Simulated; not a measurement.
# CoW3: magnetic order and moments, part 2 of 2

This session on CoW3 sets out to sweep the held total moment.

DFT PBE, scalar-relativistic, plane waves, PAW.

### 6 Held total moment set to 1.5 μB

Input file input.yaml:

```yaml
crystal:
  lattice:
    - [0.0, 3.1063930088, 3.1063930088]
    - [3.1063930088, 0.0, 3.1063930088]
    - [3.1063930088, 3.1063930088, 0.0]
  atoms:
    - { symbol: W, position: [0.25, 0.25, 0.25] }
    - { symbol: W, position: [0.75, 0.75, 0.75] }
    - { symbol: W, position: [0.5, 0.5, 0.5] }
    - { symbol: Co, position: [0.0, 0.0, 0.0] }
basis:
  ecutwfc: 420
kpoints:
  mp_grid: { grid: [12, 12, 12] }
hamiltonian:
  xc: pbe
scf:
  occupations: { method: gaussian, width: 0.1 }
  lower_state_search: "off"
output:
  forces: true
  stress: true
  eigenvalues: true
magnetization:
  spin_polarized: true
  initial_magnetization: 1.5
  spin_locking: { lock_magnetization: hard }
```

Command:

```sh
dft run input.yaml --threads 1 --pin off --max-ram 2560MiB --backend cpu --events-out ev --progress --plain --runs-dir out
```

The log of the run, cut to the lines that bear on the results:

```text
Warning: output.stress: scf.convergence.dr2_threshold = 1e-7 eV (the SCF's general default) is looser than the 4e-10 eV advised for a printed stress (1e-10 eV for each atom of the cell: 4). What an SCF threshold leaves in a stress goes as its square root, and in the free energy as the [...]
Warning: RAYON_NUM_THREADS=1 ignored (pool sized by the plan → 1); use --threads N
[...]
Pseudopotentials: kind: paw
Pseudopotential: W, paw, valence charge 14, recommended cutoff 420 eV (normal), W.paw
Pseudopotential: Co, paw, valence charge 17, recommended cutoff 420 eV (normal), Co.paw
Functional definition: PBE
[...]
Crystal: 4 atoms, lattice volume = 59.951 Å³
Basis set: ecut = 420 eV, 1211 PW (Γ), exchange–correlation on 60×60×60 points (8 copies of the dense FFT grid, shifted against one another)
Bands: 37, of which v1, the nominal top of the filled ones, is band 30 counted from 1 (29 counted from 0)
Symmetry: 48 space group operations
Space group: Fm-3m (ITA 225), of the structure as read, at distance tolerance 3.9e-5 Å
[...]
Magnetization: 1.5000 μB (30.2500 up, 28.7500 down)
Absolute magnetization: 1.6370 μB (∫|ρ↑−ρ↓|, with the PAW one-centre terms)
Spin contamination: 0.0907 ħ² per cell (⟨S²⟩ above its minimum at these occupations)
Per-site moments (μB) at R_I (Å): [(0.1121319110108426, 1.1097137946506606), (0.1121319110108426, 1.1097137946506606), (0.01456276034595962, 1.1097137946506606), (1.2420067224150233, 1.1097137946506606)]
Free energy (F): -36279.664602 eV
[...]
E sigma→0 (E₀):  -36279.653133 eV
Entropy (-TS):   -0.022939 eV (-5.735 meV/atom)
Fermi energy:    21.276892 (↑ 21.263568, ↓ 21.290216) eV
[...]
--- Forces (eV/Å), atoms counted from 1 ---
  atom   1  W      0.00000000     0.00000000     0.00000000
  atom   2  W     -0.00000000     0.00000000    -0.00000000
  atom   3  W      0.00000000    -0.00000000     0.00000000
  atom   4  Co    -0.00000000     0.00000000     0.00000000
[...]
--- Stress (GPa, compression-positive) ---
       -0.167710       0.000000       0.000000
       -0.000000      -0.167710       0.000000
       -0.000000      -0.000000      -0.167710
  P = ⅓ Tr σ = -0.1677 GPa (-1.677 kbar)
--- Band table (eV; the first three rows and the last of 144) ---
[...]
```

Run time: 37 s. Hardware: 1 thread of Intel Xeon at 2.50GHz (Skylake/Cascade Lake), shared host; peak memory 0.53 GiB.

Read-out: -9069.9133 eV/atom at zero smearing, pressure -0.17 GPa and no gap on the mesh. Site moments in spheres: W +0.11 (×2), Co +1.24 μB; cell moment 1.50 μB.

### 7 Held total moment set to 1.88 μB

input.yaml, as its differences from that of step 6:

```diff
@@ -25,3 +25,3 @@
   spin_polarized: true
-  initial_magnetization: 1.5
+  initial_magnetization: 1.88
   spin_locking: { lock_magnetization: hard }
```

Command:

```sh
dft run input.yaml --threads 1 --pin off --max-ram 2560MiB --backend cpu --events-out ev --progress --plain --runs-dir out
```

The log of the run, cut to the lines that bear on the results:

```text
Warning: output.stress: scf.convergence.dr2_threshold = 1e-7 eV (the SCF's general default) is looser than the 4e-10 eV advised for a printed stress (1e-10 eV for each atom of the cell: 4). What an SCF threshold leaves in a stress goes as its square root, and in the free energy as the [...]
Warning: RAYON_NUM_THREADS=1 ignored (pool sized by the plan → 1); use --threads N
[...]
[... 4 set-up lines as earlier in the session ...]
[...]
Crystal: 4 atoms, lattice volume = 59.951 Å³
Basis set: ecut = 420 eV, 1211 PW (Γ), exchange–correlation on 60×60×60 points (8 copies of the dense FFT grid, shifted against one another)
Bands: 37, of which v1, the nominal top of the filled ones, is band 30 counted from 1 (29 counted from 0)
[... 2 set-up lines as earlier in the session ...]
[...]
Magnetization: 1.8800 μB (30.4400 up, 28.5600 down)
Absolute magnetization: 1.9869 μB (∫|ρ↑−ρ↓|, with the PAW one-centre terms)
Spin contamination: 0.0731 ħ² per cell (⟨S²⟩ above its minimum at these occupations)
Per-site moments (μB) at R_I (Å): [(0.19198962996575533, 1.1097137946506606), (0.19198962996575508, 1.1097137946506606), (0.026110170269693547, 1.1097137946506606), (1.387311693562232, 1.1097137946506606)]
Free energy (F): -36279.661249 eV
[...]
E sigma→0 (E₀):  -36279.649003 eV
Entropy (-TS):   -0.024492 eV (-6.123 meV/atom)
Fermi energy:    21.264809 (↑ 21.295936, ↓ 21.233682) eV
[...]
--- Forces (eV/Å), atoms counted from 1 ---
  atom   1  W     -0.00000000     0.00000000    -0.00000000
  atom   2  W     -0.00000000    -0.00000000     0.00000000
  atom   3  W      0.00000000    -0.00000000     0.00000000
  atom   4  Co    -0.00000000     0.00000000     0.00000000
[...]
--- Stress (GPa, compression-positive) ---
        0.406889      -0.000000      -0.000000
       -0.000000       0.406889       0.000000
       -0.000000       0.000000       0.406889
  P = ⅓ Tr σ = 0.4069 GPa (4.069 kbar)
--- Band table (eV; the first three rows and the last of 144) ---
[...]
```

Wall time 35 s (1 thread of Intel Xeon at 2.50GHz (Skylake/Cascade Lake), shared host); peak memory 0.53 GiB.

Result: -9069.9123 eV/atom at zero smearing, pressure 0.41 GPa and no gap on the mesh. Site moments in spheres: W +0.19 (×2), Co +1.39 μB; cell moment 1.88 μB.

### 8 Held total moment set to 2.25 μB

input.yaml, as its differences from that of step 7:

```diff
@@ -25,3 +25,3 @@
   spin_polarized: true
-  initial_magnetization: 1.88
+  initial_magnetization: 2.25
   spin_locking: { lock_magnetization: hard }
```

Command:

```sh
dft run input.yaml --threads 1 --pin off --max-ram 2560MiB --backend cpu --events-out ev --progress --plain --runs-dir out
```

The log of the run, cut to the lines that bear on the results:

```text
Warning: output.stress: scf.convergence.dr2_threshold = 1e-7 eV (the SCF's general default) is looser than the 4e-10 eV advised for a printed stress (1e-10 eV for each atom of the cell: 4). What an SCF threshold leaves in a stress goes as its square root, and in the free energy as the [...]
Warning: RAYON_NUM_THREADS=1 ignored (pool sized by the plan → 1); use --threads N
[...]
[... 4 set-up lines as earlier in the session ...]
[...]
Crystal: 4 atoms, lattice volume = 59.951 Å³
Basis set: ecut = 420 eV, 1211 PW (Γ), exchange–correlation on 60×60×60 points (8 copies of the dense FFT grid, shifted against one another)
Bands: 37, of which v1, the nominal top of the filled ones, is band 30 counted from 1 (29 counted from 0)
[... 2 set-up lines as earlier in the session ...]
[...]
Magnetization: 2.2500 μB (30.6250 up, 28.3750 down)
Absolute magnetization: 2.3321 μB (∫|ρ↑−ρ↓|, with the PAW one-centre terms)
Spin contamination: 0.0608 ħ² per cell (⟨S²⟩ above its minimum at these occupations)
Per-site moments (μB) at R_I (Å): [(0.27489074230434396, 1.1097137946506606), (0.27489074230434396, 1.1097137946506606), (0.035658968849960525, 1.1097137946506606), (1.51328968286972, 1.1097137946506606)]
Free energy (F): -36279.640469 eV
[...]
E sigma→0 (E₀):  -36279.629186 eV
Entropy (-TS):   -0.022566 eV (-5.642 meV/atom)
Fermi energy:    21.238870 (↑ 21.322602, ↓ 21.155138) eV
[...]
--- Forces (eV/Å), atoms counted from 1 ---
  atom   1  W     -0.00000000     0.00000000     0.00000000
  atom   2  W      0.00000000     0.00000000    -0.00000000
  atom   3  W      0.00000000     0.00000000     0.00000000
  atom   4  Co    -0.00000000     0.00000000     0.00000000
[...]
--- Stress (GPa, compression-positive) ---
        1.026162      -0.000000      -0.000000
       -0.000000       1.026162       0.000000
        0.000000      -0.000000       1.026162
  P = ⅓ Tr σ = 1.0262 GPa (10.262 kbar)
--- Band table (eV; the first three rows and the last of 144) ---
[...]
```

Run time: 52 s. Hardware: 1 thread of Intel Xeon at 2.50GHz (Skylake/Cascade Lake), shared host; peak memory 0.53 GiB.

Read-out: -9069.9073 eV/atom at zero smearing, pressure 1.03 GPa and no gap on the mesh. Site moments in spheres: W +0.27 (×2), Co +1.51 μB; cell moment 2.25 μB.

### 9 Held total moment: 2.62 μB

input.yaml, as its differences from that of step 8:

```diff
@@ -25,3 +25,3 @@
   spin_polarized: true
-  initial_magnetization: 2.25
+  initial_magnetization: 2.62
   spin_locking: { lock_magnetization: hard }
```

Command:

```sh
dft run input.yaml --threads 1 --pin off --max-ram 2560MiB --backend cpu --events-out ev --progress --plain --runs-dir out
```

The log of the run, cut to the lines that bear on the results:

```text
[...]
SCF converged after 11 iterations
Stability checked in part: among states of this total moment the steps that led to this state did not find it unstable. No probe was made; neither looks for a lower state of another moment (fixed_total_moment; see scf.lower_state_search)
Magnetization: 2.6200 μB (30.8100 up, 28.1900 down)
Absolute magnetization: 2.6763 μB (∫|ρ↑−ρ↓|, with the PAW one-centre terms)
Spin contamination: 0.0531 ħ² per cell (⟨S²⟩ above its minimum at these occupations)
Per-site moments (μB) at R_I (Å): [(0.3596722352572196, 1.1097137946506606), (0.3596722352572196, 1.1097137946506606), (0.05033952084856264, 1.1097137946506606), (1.618821913310404, 1.1097137946506606)]
Free energy (F): -36279.597461 eV
[...]
E sigma→0 (E₀):  -36279.587972 eV
Entropy (-TS):   -0.018978 eV (-4.745 meV/atom)
Fermi energy:    21.205843 (↑ 21.358120, ↓ 21.053566) eV
[...]
--- Forces (eV/Å), atoms counted from 1 ---
  atom   1  W      0.00000000    -0.00000000    -0.00000000
  atom   2  W      0.00000000    -0.00000000     0.00000000
  atom   3  W      0.00000000    -0.00000000    -0.00000000
  atom   4  Co    -0.00000000     0.00000000     0.00000000
[...]
--- Stress (GPa, compression-positive) ---
        1.689184       0.000000       0.000000
       -0.000000       1.689184       0.000000
       -0.000000       0.000000       1.689184
  P = ⅓ Tr σ = 1.6892 GPa (16.892 kbar)
--- Band table (eV; the first three rows and the last of 144) ---
[...]
```

Wall time 33 s (1 thread of Intel Xeon at 2.50GHz (Skylake/Cascade Lake), shared host); peak memory 0.53 GiB.

This run gives -9069.8970 eV/atom at zero smearing, pressure 1.69 GPa and no gap on the mesh. Site moments in spheres: W +0.36 (×2), W +0.05, Co +1.62 μB; cell moment 2.62 μB.

### 10 Held total moment set to 3 μB

input.yaml, as its differences from that of step 9:

```diff
@@ -25,3 +25,3 @@
   spin_polarized: true
-  initial_magnetization: 2.62
+  initial_magnetization: 3.0
   spin_locking: { lock_magnetization: hard }
```

Command:

```sh
dft run input.yaml --threads 1 --pin off --max-ram 2560MiB --backend cpu --events-out ev --progress --plain --runs-dir out
```

The log of the run, cut to the lines that bear on the results:

```text
[...]
SCF converged after 11 iterations
Stability checked in part: among states of this total moment the steps that led to this state did not find it unstable. No probe was made; neither looks for a lower state of another moment (fixed_total_moment; see scf.lower_state_search)
Magnetization: 3.0000 μB (31.0000 up, 28.0000 down)
Absolute magnetization: 3.0236 μB (∫|ρ↑−ρ↓|, with the PAW one-centre terms)
Spin contamination: 0.0463 ħ² per cell (⟨S²⟩ above its minimum at these occupations)
Per-site moments (μB) at R_I (Å): [(0.4413316914445563, 1.1097137946506606), (0.4413316914445562, 1.1097137946506606), (0.08062502776310843, 1.1097137946506606), (1.702067945517205, 1.1097137946506606)]
Free energy (F): -36279.519319 eV
[...]
E sigma→0 (E₀):  -36279.512788 eV
Entropy (-TS):   -0.013063 eV (-3.266 meV/atom)
Fermi energy:    21.139549 (↑ 21.418942, ↓ 20.860156) eV
[...]
--- Forces (eV/Å), atoms counted from 1 ---
  atom   1  W      0.00000000     0.00000000     0.00000000
  atom   2  W     -0.00000000     0.00000000    -0.00000000
  atom   3  W      0.00000000    -0.00000000    -0.00000000
  atom   4  Co    -0.00000000     0.00000000    -0.00000000
[...]
--- Stress (GPa, compression-positive) ---
        2.306992      -0.000000       0.000000
       -0.000000       2.306992      -0.000000
       -0.000000      -0.000000       2.306992
  P = ⅓ Tr σ = 2.3070 GPa (23.070 kbar)
--- Band table (eV; the first three rows and the last of 144) ---
[...]
```

Run time: 34 s. Hardware: 1 thread of Intel Xeon at 2.50GHz (Skylake/Cascade Lake), shared host; peak memory 0.53 GiB.

Read-out: -9069.8782 eV/atom at zero smearing, pressure 2.31 GPa and no gap on the mesh. Site moments in spheres: W +0.44 (×2), W +0.08, Co +1.70 μB; cell moment 3.00 μB.

### 11 The sweep of the held total moment side by side

The total moment of the cell is held at each value, at fixed atoms.

| held moment (μB/cell) | energy above the lowest (meV/atom) | pressure (GPa) |
| --- | --- | --- |
| 0.00 | 29.9 | -1.9 |
| 0.38 | 25.2 | -1.6 |
| 0.75 | 13.4 | -1.1 |
| 1.12 | 3.20 | -0.7 |
| 1.50 | 0.00 | -0.2 |
| 1.88 | 1.03 | 0.4 |
| 2.25 | 5.99 | 1.0 |
| 2.62 | 16.3 | 1.7 |
| 3.00 | 35.1 | 2.3 |

### 12 Summary of results

This closing draws on all 2 parts.

| quantity | value |
| --- | --- |
| held moment of lowest energy | 1.50 μB/cell |

**Reading.** The energy is lowest at 1.50 μB per cell on this grid, 29.9 meV/atom under the state without net moment. The pressure climbs by 4.2 GPa from the first to the last point: a larger moment wants a larger cell. The runs treat W without spin-orbit coupling.
